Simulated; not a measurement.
# VRu: the cost of one run

Program: an electronic-structure code. Level of theory: DFT r2SCAN, scalar-relativistic, plane waves, PAW. These are calculated values, not measurements.

1 further run of the same task is left out (set aside as unsound or not needed).

## Step 1: Starting point

Symmetry: Pm-3m, No. 221, cubic system. The conventional cell has a = 3.155 Å, b = 3.155 Å, c = 3.155 Å, α = 90.00°, β = 90.00°, γ = 90.00°. Around Ta (site symmetry m-3m) lie 8 Ru at 2.73 Å. Around Ru (site symmetry m-3m) lie 8 Ta at 2.73 Å.

Coordinates:

```
Ta Ru
1.0
     3.15486    0.00000    0.00000
     0.00000    3.15486    0.00000
     0.00000    0.00000    3.15486
Ta Ru
1 1
Direct
  0.50000 0.50000 0.50000
  0.00000 0.00000 0.00000
```

It is the result of an earlier relaxation at this level (volume 15.70 Å³/atom; gap on the mesh: none (metal)).

## Step 2: The substitution Ta → V

The start of VRu: fractional positions of relaxed TaRu, cell scaled by 0.963, a guess from tabulated radii. Atoms that may carry a moment start with parallel spins.

## Step 3: Probe: one point at the start (VRu)

The input, input.yaml:

```yaml
crystal:
  lattice:
    - [3.0370782592, 0.0, 0.0]
    - [0.0, 3.0370782592, 0.0]
    - [0.0, 0.0, 3.0370782592]
  atoms:
    - { symbol: V, position: [0.5, 0.5, 0.5], spin: 2.0 }
    - { symbol: Ru, position: [0.0, 0.0, 0.0] }
basis:
  ecutwfc: 500
kpoints:
  mp_grid: { grid: [6, 6, 6] }
hamiltonian:
  xc: r2scan
scf:
  occupations: { method: gaussian, width: 0.1 }
  lower_state_search: "off"
output:
  forces: true
  stress: true
  eigenvalues: true
  populations: true
magnetization:
  spin_polarized: true
```

Run with:

```
dft run input.yaml --threads 1 --pin off --max-ram 2560MiB --backend cpu --events-out ev --progress --plain --runs-dir out
```

What time and memory should one allow on 1 thread of Oxide Virtual Turin-like (Zen 5), shared host?

About 6.1 s, with a peak of 0.42 GiB.
